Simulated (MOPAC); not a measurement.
# PM6-DH2X run of CH4GeO (SMILES [CH2]1[O][GeH2]1)

Aim: the vertical electron affinity of CH4GeO at PM6-DH2X, from 2 runs. 

The results are computed with MOPAC 23.2.5.

5 further runs of the same task are left out: 2 that didn't finish, 3 set aside as unsound or not needed.

### Step 1. The system as given

CH4GeO: 7 atoms, total charge 0, spin state singlet. SMILES: `[CH2]1[O][GeH2]1`. The shape comes from GFN2-xTB, which is rough for such elements, and wasn't checked as a minimum.

Bond lengths: C1–O2 1.331 Å, C1–Ge3 1.954 Å, O2–Ge3 1.939 Å, C1–H4 1.091 Å, C1–H5 1.090 Å, Ge3–H6 1.509 Å, Ge3–H7 1.510 Å. Some angles: C1–O2–Ge3 70.6°, O2–C1–Ge3 69.4°, C1–Ge3–O2 40.0°, O2–C1–H4 117.5°, O2–C1–H5 117.6°, Ge3–C1–H4 115.8°, Ge3–C1–H5 116.1°, C1–Ge3–H6 112.6°, C1–Ge3–H7 112.6°, O2–Ge3–H6 91.0°.

### Step 2. Energy and gradient at PM6-DH2X

Contents of ch4geo.mop:

```
PM6-DH2X PL GRADIENTS 1SCF AUX(PRECISION=6) T=10M THREADS=1
gradient of CH4GeO

C
O 1 r2
Ge 2 r3 1 a3
H 1 r4 2 a4 3 d4
H 1 r5 4 a5 2 d5
H 3 r6 2 a6 1 d6
H 3 r7 6 a7 2 d7

r2 1.331159
r3 1.939168
a3 70.625650
r4 1.090683
a4 117.527060
d4 -109.219450
r5 1.090047
a5 113.495340
d5 142.851050
r6 1.509364
a6 90.952500
d6 125.369140
r7 1.510471
a7 109.108390
d7 -91.261920
```

Command:

```sh
mopac ch4geo.mop
```

ch4geo.out:

```text
MOPAC v23.2.5
PM6-DH2X CALCULATION RESULTS
[...]
           Empirical Formula: C H4 O Ge  =     7 atoms
      MOLECULAR POINT GROUP   :   Cs
[...]
          *                 WARNING                   *
          *                                           *
[...]
          *              END OF WARNING               *
          *                                           *
[...]
     SCF FIELD WAS ACHIEVED
[...]
          FINAL HEAT OF FORMATION =         15.63267 KCAL/MOL =      65.40708 KJ/MOL
          COSMO AREA              =         99.50 SQUARE ANGSTROMS
          COSMO VOLUME            =         87.44 CUBIC ANGSTROMS
          GRADIENT NORM           =         66.40120          =       25.09730 PER ATOM
          IONIZATION POTENTIAL    =          9.612166 EV
          HOMO LUMO ENERGIES (EV) =         -9.612 -0.816
          NO. OF FILLED LEVELS    =          9
          MOLECULAR WEIGHT        =        104.6320         POINT GROUP:  Cs
[...]
                             CARTESIAN COORDINATES
   1    C        0.000000000     0.000000000     0.000000000
   2    O        1.331159000     0.000000000     0.000000000
   3   Ge        0.687861658     1.829355368     0.000000000
   4    H       -0.504078219    -0.318393056     0.913301931
   5    H       -0.505757897    -0.321957982    -0.910359528
   6    H        1.503631914     2.142820061     1.230625231
   7    H        1.507567172     2.142207995    -1.229523788
           Empirical Formula: C H4 O Ge  =     7 atoms
      MOLECULAR POINT GROUP   :   Cs
[...]
              NET ATOMIC CHARGES AND DIPOLE CONTRIBUTIONS
  ATOM NO.   TYPE          CHARGE      No. of ELECS.   s-Pop       p-Pop
    1          C          -0.024037        4.0240     1.10210     2.92193
    2          O          -0.514170        6.5142     1.85174     4.66243
    3         Ge           0.040344        3.9597     1.31289     2.64677
    4          H           0.148707        0.8513     0.85129
    5          H           0.148855        0.8511     0.85115
    6          H           0.100000        0.9000     0.90000
    7          H           0.100301        0.8997     0.89970
 DIPOLE           X         Y         Z       TOTAL
 POINT-CHG.    -2.427     1.958     0.000     3.119
 HYBRID         0.965    -0.522     0.002     1.097
 SUM           -1.462     1.436     0.002     2.050
[...]
 * JOB ENDED NORMALLY *
[...]
```

Run time: 0.04 s. Hardware: 1 thread of Arm Neoverse N1, shared host.

### Step 3. The doublet anion, same level

Contents of mol.mop:

```
PM6-DH2X CHARGE=-1 1SCF GRADIENTS UHF PL DOUBLET AUX(PRECISION=6) T=10M THREADS=1
CH4GeO charge -1

C
O 1 r2
Ge 2 r3 1 a3
H 1 r4 2 a4 3 d4
H 1 r5 4 a5 2 d5
H 3 r6 2 a6 1 d6
H 3 r7 6 a7 2 d7

r2 1.331159
r3 1.939168
a3 70.625650
r4 1.090683
a4 117.527060
d4 -109.219450
r5 1.090047
a5 113.495340
d5 142.851050
r6 1.509364
a6 90.952500
d6 125.369140
r7 1.510471
a7 109.108390
d7 -91.261920
```

Command:

```sh
mopac mol.mop
```

mol.out:

```text
MOPAC v23.2.5
PM6-DH2X CALCULATION RESULTS
[...]
           Empirical Formula: C H4 O Ge  =     7 atoms
      MOLECULAR POINT GROUP   :   Cs
[...]
          *                 WARNING                   *
          *                                           *
[...]
          *              END OF WARNING               *
          *                                           *
[...]
     SCF FIELD WAS ACHIEVED
[...]
          FINAL HEAT OF FORMATION =        -13.30277 KCAL/MOL =     -55.65879 KJ/MOL
          COSMO AREA              =         99.50 SQUARE ANGSTROMS
          COSMO VOLUME            =         87.44 CUBIC ANGSTROMS
          GRADIENT NORM           =         84.31621          =       31.86853 PER ATOM
          IONIZATION POTENTIAL    =          1.584291 EV
          ALPHA SOMO LUMO (EV)    =         -1.584  5.958
          BETA  SOMO LUMO (EV)    =         -3.613  6.010
          NO. OF ALPHA ELECTRONS  =         10
          NO. OF BETA  ELECTRONS  =          9
          MOLECULAR WEIGHT        =        104.6320         POINT GROUP:  Cs
[...]
                             CARTESIAN COORDINATES
   1    C        0.000000000     0.000000000     0.000000000
   2    O        1.331159000     0.000000000     0.000000000
   3   Ge        0.687861658     1.829355368     0.000000000
   4    H       -0.504078219    -0.318393056     0.913301931
   5    H       -0.505757897    -0.321957982    -0.910359528
   6    H        1.503631914     2.142820061     1.230625231
   7    H        1.507567172     2.142207995    -1.229523788
           Empirical Formula: C H4 O Ge  =     7 atoms
      MOLECULAR POINT GROUP   :   Cs
[...]
              NET ATOMIC CHARGES AND DIPOLE CONTRIBUTIONS
  ATOM NO.   TYPE          CHARGE      No. of ELECS.   s-Pop       p-Pop
    1          C           0.117427        3.8826     1.07565     2.80692
    2          O          -0.620227        6.6202     1.86078     4.75944
    3         Ge          -0.963665        4.9637     1.31396     3.64971
    4          H           0.074976        0.9250     0.92502
    5          H           0.075004        0.9250     0.92500
    6          H           0.158161        0.8418     0.84184
    7          H           0.158323        0.8417     0.84168
 DIPOLE           X         Y         Z       TOTAL
 POINT-CHG.    -1.862     0.823     0.001     2.036
 HYBRID         1.264    -0.943     0.002     1.577
 SUM           -0.598    -0.120     0.003     0.610
[...]
                    (S**2)  =    0.756762
[...]
 * JOB ENDED NORMALLY *
[...]
```

Wall time 0.04 s (1 thread of Arm Neoverse N1, shared host).

### Step 4. Outcome

At PM6-DH2X:

| quantity | value |
| --- | --- |
| singlet CH4GeO: dipole moment | 2.05 D |
| singlet CH4GeO: HOMO energy | -9.61 eV |
| singlet CH4GeO: LUMO energy | -0.82 eV |
| singlet CH4GeO: HOMO–LUMO gap | 8.80 eV |
| singlet CH4GeO: heat of formation | 15.6 kcal/mol |
| doublet anion: HOMO energy (over α and β) | -1.58 eV |
| doublet anion: LUMO energy (over α and β) | 5.96 eV |
| doublet anion: heat of formation | -13.3 kcal/mol |
| doublet anion: ⟨S²⟩ | 0.757 |
| vertical electron affinity (to the doublet anion) | 1.255 eV |

**Reading.** At fixed nuclei the extra electron is bound by 1.25 eV (121 kJ/mol). A minimal valence basis can't be trusted even for the sign of an electron affinity.
